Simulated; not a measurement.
# V6CoNi: the cost of one run

Program: an electronic-structure code. Level of theory: DFT PBE, scalar-relativistic, plane waves, PAW. These are calculated values, not measurements.

### 1 The starting structure

It takes space group Pm-3 (No. 200, cubic). Conventional cell: a = 4.629 Å, b = 4.629 Å, c = 4.629 Å, α = 90.00°, β = 90.00°, γ = 90.00°. V (site symmetry mm2) has 2 V at 2.31 to 2.32 Å and 2 Co at 2.59 Å and 2 Ni at 2.59 Å as nearest neighbours. Around Co (site symmetry m-3) lie 12 V at 2.59 Å. Around Ni (site symmetry m-3) lie 12 V at 2.59 Å.

Structure file:

```cif
data_structure
_symmetry_space_group_name_H-M 'Pm-3'
_symmetry_Int_Tables_number 200
_cell_length_a 4.6293
_cell_length_b 4.6293
_cell_length_c 4.6293
_cell_angle_alpha 90.000
_cell_angle_beta 90.000
_cell_angle_gamma 90.000
_cell_volume 99.21
loop_
_atom_site_label
_atom_site_type_symbol
_atom_site_symmetry_multiplicity
_atom_site_Wyckoff_symbol
_atom_site_fract_x
_atom_site_fract_y
_atom_site_fract_z
_atom_site_occupancy
V1 V 6 f 0.00000 0.50000 0.74933 1
Co1 Co 1 b 0.50000 0.50000 0.50000 1
Ni1 Ni 1 a 0.00000 0.00000 0.00000 1
```

The structure comes from the Materials Project (structure only).

### 2 Reference: the cell as listed

Contents of input.yaml:

```yaml
crystal:
  lattice:
    - [4.6292852567, 0.0, 0.0]
    - [0.0, 4.6292852567, 0.0]
    - [0.0, 0.0, 4.6292852567]
  atoms:
    - { symbol: V, position: [0.0, 0.5, 0.74932892], spin: 2.0 }
    - { symbol: V, position: [0.5, 0.25067108, 0.0], spin: 2.0 }
    - { symbol: V, position: [0.74932892, 0.0, 0.5], spin: 2.0 }
    - { symbol: V, position: [0.0, 0.5, 0.25067108], spin: 2.0 }
    - { symbol: V, position: [0.5, 0.74932892, 0.0], spin: 2.0 }
    - { symbol: V, position: [0.25067108, 0.0, 0.5], spin: 2.0 }
    - { symbol: Co, position: [0.5, 0.5, 0.5], spin: 3.0 }
    - { symbol: Ni, position: [0.0, 0.0, 0.0], spin: 2.0 }
basis:
  ecutwfc: 420
kpoints:
  mp_grid: { grid: [8, 8, 8] }
hamiltonian:
  xc: pbe
scf:
  occupations: { method: gaussian, width: 0.1 }
output:
  forces: true
  stress: true
  eigenvalues: true
  populations: true
magnetization:
  spin_polarized: true
```

The run is started by

```sh
> dft run input.yaml --threads 1 --pin off --max-ram 2560MiB --backend cpu --events-out ev --progress --plain --runs-dir out
```

Q: Estimate wall time and peak memory on 1 thread of an x86-64 CPU, shared host.

About 2 min, with a peak of 0.85 GiB.
